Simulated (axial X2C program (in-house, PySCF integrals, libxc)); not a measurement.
# TlLi⁺: EOM-IP-CCSD levels

Aim: EOM-IP-CCSD levels of TlLi⁺, with spin–orbit coupling in the Hamiltonian from the start.

Computed with an in-house X2C program for linear molecules on PySCF integrals. Level: two-component X2C with atomic mean-field terms, Tl dyall-cv3z, Li dyall-cv3z.

All values are calculated.

## (1) The job

Contents of task.json:

```json
{"zs": [81, 3], "q": 1, "bas": ["dyall-cv3z", "dyall-cv3z"], "r0": 2.77, "eom": "ip", "rq": 0, "thr": -2.0, "nmax": 95, "grid": [1, 0.96, 1.045, 0.92, 1.09, 1.15]}
```

Keys: zs atomic numbers; q charge; bas basis sets; r0 starting distance in Å; eom kind of EOM run; thr threshold in hartree for freezing inner shells (an s shell follows its p shell); nmax most natural virtual spinors; grid distances as factors.

On the command line:

```sh
> python soeom.py task.json out
```

Nuclei are Gaussian, cores are contracted, and the Gaunt term is on.

## (2) EOM-IP-CCSD at 2.895 Å

Reference: the closed shell TlLi; 14 electrons correlated, 92 virtual spinors; roots sought by Ω: 1/2: 4, 3/2: 3, 5/2: 1.

Output:

```text
two-component X2C + atomic mean field  HF
basis functions 203  fitting functions 1054  grid points 5089
iter        total energy     max residual
   1     -20255.836237089     1.01e+00
   2     -20255.869468738     1.68e-02
   3     -20255.870434833     4.69e-02
   4     -20255.870896787     6.65e-03
   5     -20255.870932307     9.69e-04
   6     -20255.870951131     2.53e-03
   7     -20255.870956672     1.16e-03
   8     -20255.870960489     3.26e-04
   9     -20255.870961505     4.81e-04
  10     -20255.870961674     1.30e-04
  11     -20255.870961686     5.26e-06
  12     -20255.870961688     1.52e-05
  13     -20255.870961688     6.40e-06
  14     -20255.870961688     3.33e-07
converged
one-electron -27808.90820091  Coulomb 7910.50992401  exact exchange -382.56429382  xc functional 0.00000000  nuclear repulsion 44.41798351  atomic mean-field constant -19.32637448
correlated 14  virtual 248  natural virtual 92  E(MP2) -0.474281917  MP2 remainder -0.018729520
iter   CCSD correlation   residual
   1     -0.413135970   1.45e-01
   2     -0.425818608   5.85e-02
   3     -0.426641030   2.88e-02
   4     -0.426628642   1.03e-02
   5     -0.426695140   3.93e-03
   6     -0.426688061   2.02e-03
   7     -0.426686859   1.18e-03
   8     -0.426707242   7.25e-04
   9     -0.426695964   3.91e-04
  10     -0.426700148   1.84e-04
  11     -0.426699754   6.35e-05
  12     -0.426700853   2.27e-05
  13     -0.426700991   1.06e-05
  14     -0.426701098   4.35e-06
  15     -0.426701144   1.83e-06
  16     -0.426701133   8.58e-07
(T) -0.015973834  T1 0.0214  D1 0.0507  max T2 0.142
EOM-IP-CCSD roots
2*Omega      energy/Eh   energy/eV  one-particle weight
    1       0.19716070      5.3650      0.943
    1       0.29825780      8.1160      0.002
    1       0.36721974      9.9926      0.035
    1       0.42566414     11.5829      0.792
    3       0.31826508      8.6604      0.000
    3       0.44788229     12.1875      0.001
    3       0.50688670     13.7931      0.001
    5       0.52514700     14.2900      0.003
```

T1 in the output is the amplitude norm over the root of the electron number; divide by √2 for the Lee–Taylor value.

```
  Ω  vertical IE (eV)  above lowest (cm⁻¹)                           spinor  weight
1/2             5.365                    0  48% Tl pσ, 25% Li sσ, 19% Tl pπ    0.94
1/2            11.583                50150   78% Tl sσ, 11% Li pσ, 8% Li sσ    0.79
```

Run time: 9.4 s. Hardware: 1 thread of Arm Neoverse V2, shared host; peak memory 0.88 GiB.

## (3) EOM-IP-CCSD at 2.779 Å

```csv
Ω,vertical IE (eV),above lowest (cm⁻¹),spinor,weight
1/2,5.412,0,"48% Tl pσ, 22% Li sσ, 20% Tl pπ",0.94
1/2,11.625,50110,"75% Tl sσ, 12% Li pσ, 9% Li sσ",0.82
```

Wall time 10 s (1 thread of Arm Neoverse V2, shared host); peak memory 0.9 GiB.

## (4) EOM-IP-CCSD at 2.663 Å

| Ω | vertical IE (eV) | above lowest (cm⁻¹) | spinor | weight |
| --- | --- | --- | --- | --- |
| 1/2 | 5.460 | 0 | 47% Tl pσ, 22% Tl pπ, 19% Li sσ | 0.95 |
| 1/2 | 11.671 | 50090 | 73% Tl sσ, 13% Li pσ, 10% Li sσ | 0.83 |

Wall time 10 s (1 thread of Arm Neoverse V2, shared host); peak memory 0.94 GiB.

## (5) Outcome

| quantity | value |
| --- | --- |
| lowest root at 2.895 Å | Ω = 1/2, 5.365 eV |
| next root led by one particle | Ω = 1/2, about 50150 cm⁻¹ higher |
| T1 of the reference | 0.015 |

**Reading.** Removing an electron from the reference determinant of TlLi costs 5.37 eV and empties a spinor of 48% Tl pσ, 25% Li sσ, 19% Tl pπ. Errors of 0.1 to 0.3 eV are usual at this size, and roots led by higher excitations are left out, so the list is incomplete, and low states of that kind can be missing.
